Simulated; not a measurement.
# Ho4Pt: one candidate of a structure search, part 2 of 2

Where does this trial cell of Ho4Pt go when cell and atoms are let free?

DFT PBE, scalar-relativistic, plane waves, PAW; 4f electrons in the core of a trivalent norm-conserving potential. Earlier steps stand in the parts before.

**4. Relaxation on the finer mesh**

The end of the coarse run is made exact in the group found at a tolerance of 0.06 Å and reduced to its primitive cell.

File input.yaml:

```yaml
crystal:
  lattice:
    - [-3.364582032, 3.364582032, 3.364582032]
    - [3.364582032, -3.364582032, 3.364582032]
    - [3.364582032, 3.364582032, -3.364582032]
  atoms:
    - { symbol: Ho, position: [0.5, 0.5, 0.5] }
    - { symbol: Ho, position: [0.0, 0.0, 0.5] }
    - { symbol: Ho, position: [0.0, 0.5, 0.0] }
    - { symbol: Ho, position: [0.5, 0.0, 0.0] }
    - { symbol: Pt, position: [0.0, 0.0, 0.0] }
basis:
  ecutwfc: 690
kpoints:
  mp_grid: { grid: [8, 8, 8] }
hamiltonian:
  xc: pbe
  pseudopotentials:
    kind: paw
    paw: { Ho: "pseudopotentials/pbe/nc/lanthanide_3plus/Ho.nc.paw" }
scf:
  occupations: { method: gaussian, width: 0.1 }
output:
  forces: true
  stress: true
  eigenvalues: true
  write_density: true
  write_potential: true
  elf: true
  volumetric_format: npy
relax:
  adjacent_minimum: "off"
  f_tol: 0.01
  max_steps: 80
  cell: { stress_tol: 0.05 }
```

Run with:

```console
dft run input.yaml --threads 1 --pin off --max-ram 2560MiB --backend cpu --events-out ev --progress --plain --runs-dir out
```

The program printed (excerpt; [...] marks lines left out):

```text
Warning: RAYON_NUM_THREADS=1 ignored (pool sized by the plan → 1); use --threads N
Ho: read from a norm-conserving record beside PAW files; such a site has no one-centre terms, and under a hybrid no exact exchange with its core (scaled_semilocal), whatever hamiltonian.pseudopotentials.frozen_core_exchange says
[...]
Pseudopotentials: kind: paw
Pseudopotential: Ho, nc, valence charge 11, recommended cutoff 680.284656 eV (normal), <dir>
Pseudopotential: Pt, paw, valence charge 18, recommended cutoff 420 eV (normal), Pt.paw
Functional definition: PBE
[...]
Crystal: 5 atoms, lattice volume = 152.354 Å³
Basis set: ecut = 690 eV, 6339 PW (Γ), exchange–correlation on 100×100×100 points (8 copies of the dense FFT grid, shifted against one another)
Bands: 38, of which v1, the nominal top of the filled ones, is band 31 counted from 1 (30 counted from 0)
Symmetry: 48 space group operations
[...]
  atom   5  Pt    -0.00000000     0.00000000     0.00000000
[...]
--- Stress (GPa, compression-positive) ---
       -0.034870      -0.000000       0.000000
        0.000000      -0.034870       0.000000
        0.000000       0.000000      -0.034870
  P = ⅓ Tr σ = -0.0349 GPa (-0.349 kbar)
--- Band table (eV; the first three rows and the last of 29) ---
[...]
--- Relaxed structure (2 steps of the walk, 2 accepted, 1 SCFs on fresh bases) ---
  F+E_penalty+E_count = -17329.33565989 eV   max|allowed force component| = 1.967e-29 eV/Å   (the final SCF, on the basis selected at the relaxed cell)
  cell:  # Å, volume = 152.6153 Å³
    - [-3.366505839443823, 3.366505839443823, 3.366505839443823]
    - [3.366505839443823, -3.366505839443823, 3.366505839443823]
    - [3.366505839443823, 3.366505839443823, -3.366505839443823]
  atoms:
    - { symbol: Ho, position: [0.5, 0.5, 0.5] }
    - { symbol: Ho, position: [0.0, 0.0, 0.5] }
    - { symbol: Ho, position: [0.0, 0.5, 0.0] }
    - { symbol: Ho, position: [0.5, 0.0, 0.0] }
    - { symbol: Pt, position: [5.6048756901854856e-36, 1.3535178528426652e-35, 9.242082255093088e-36] }
```

Wall time 2.4 min (1 thread of Arm Neoverse N1, shared host); peak memory 0.6 GiB.

Relaxation path:

```csv
step,energy from step 1 (eV/cell),largest force component (eV/Å),pressure (GPa),volume (Å³)
1,0.0000,0.0000,0.06,152.35
2,0.0000,0.0000,-0.04,152.62
3,0.0000,0.0000,-0.03,152.62
```

Step 1 is the start. Step 3 repeats the geometry before it on a plane-wave basis chosen anew for that cell, so its energy need not be comparable with the rows above.

Lengths and angles in the start's conventional setting:

|  | before | after | change |
| --- | --- | --- | --- |
| a (Å) | 6.729 | 6.733 | +0.1 % |
| b (Å) | 6.729 | 6.733 | +0.1 % |
| c (Å) | 6.729 | 6.733 | +0.1 % |
| volume (Å³/atom) | 30.47 | 30.52 | +0.2 % |
| shortest distance (Å) | 2.914 | 2.915 | +0.1 % |
| space group (0.01 Å) | Im-3m | Im-3m | same |

The run keeps the 48 symmetry operations of the start, so it could not have lowered the symmetry.

Axes a, b and c in the maps are those of this run's conventional cell (a, b, c = 6.733, 6.733, 6.733 Å).

Density in a lattice plane of the grid's cell (edges 6.73 and 6.73 Å, at 0.250 of the third edge), which holds Ho.

Ten even steps from '0' (0.07 e/Å³) to '9' (2.98 e/Å³):
```
000000000000000000000000
000001110000000001110000
000136763100000136763100
000279897200000279897200
000397479300000397479300
000279897200000279897200
000136763100000136763100
000001110000000001110000
000000000000000000000000
000000000000000000000000
000000000000000000000000
000001110000000001110000
000136763100000136763100
000279897200000279897200
000397479300000397479300
000279897200000279897200
000136763100000136763100
000001110000000001110000
000000000000000000000000
000000000000000000000000
```
Columns run along the first of these edges and rows up along the second, over one cell in 24 and 20 even steps from the bottom left corner. Atoms in the plane (fractional): Ho at (0.25, 0.25), Ho at (0.25, 0.75), Ho at (0.75, 0.75), Ho at (0.75, 0.25).

ELF in the same plane.

Values, 12 rows by 12 columns:
```
0.45 0.26 0.13 0.24 0.16 0.21 0.45 0.21 0.16 0.24 0.13 0.26
0.27 0.13 0.76 0.83 0.79 0.16 0.22 0.16 0.79 0.83 0.75 0.13
0.15 0.24 0.83 0.06 0.83 0.24 0.15 0.24 0.83 0.06 0.83 0.24
0.22 0.16 0.79 0.83 0.76 0.13 0.27 0.13 0.75 0.83 0.79 0.16
0.45 0.21 0.16 0.24 0.13 0.26 0.45 0.26 0.13 0.24 0.16 0.21
0.57 0.45 0.22 0.15 0.27 0.45 0.46 0.45 0.27 0.15 0.22 0.45
0.45 0.21 0.16 0.24 0.13 0.26 0.45 0.26 0.13 0.24 0.16 0.21
0.22 0.16 0.79 0.83 0.76 0.13 0.27 0.13 0.76 0.83 0.79 0.16
0.15 0.24 0.83 0.06 0.83 0.24 0.15 0.24 0.83 0.06 0.83 0.24
0.27 0.13 0.76 0.83 0.79 0.16 0.22 0.16 0.79 0.83 0.76 0.13
0.45 0.26 0.13 0.24 0.16 0.21 0.45 0.21 0.16 0.24 0.13 0.26
0.46 0.45 0.27 0.15 0.22 0.45 0.57 0.45 0.22 0.15 0.27 0.45
```
Columns run along the first of these edges and rows up along the second, over one cell in 12 and 12 even steps from the bottom left corner. Atoms in the plane (fractional): Ho at (0.25, 0.25), Ho at (0.25, 0.75), Ho at (0.75, 0.75), Ho at (0.75, 0.25).

Both are smooth fields of the valence electrons: close to the nuclei they are not physical.

Outside the cores ELF peaks at 0.57 between the atoms, 2.4 Å from Ho.

**5. Outcome**

This closing draws on all 2 parts. Changes of volume or cell count from the first structure of part 1.

| quantity | value |
| --- | --- |
| symmetry at the end (tolerance 0.05 Å) | space group Im-3m (No. 229) |
| conventional cell | a = 6.733 Å, b = 6.733 Å, c = 6.733 Å, α = 90.00°, β = 90.00°, γ = 90.00° |
| volume | 30.52 Å³/atom |
| energy over the elements | -0.16 eV/atom |
| gap on the mesh | none (metal) |

**Reading.** The space group Im-3m (No. 229) is kept, and the volume per atom grows by 11.6 % from the first guess. A negative formation energy is needed for stability but isn't enough; other structures and compounds were not set against it here. No finished test with a distortion of lower symmetry is shown, so the end may be a saddle point. The runs treat Ho, Pt without spin-orbit coupling. The lanthanide's 4f electrons sit in the core of its potential, so it is trivalent by construction and shows no f bands or moments.

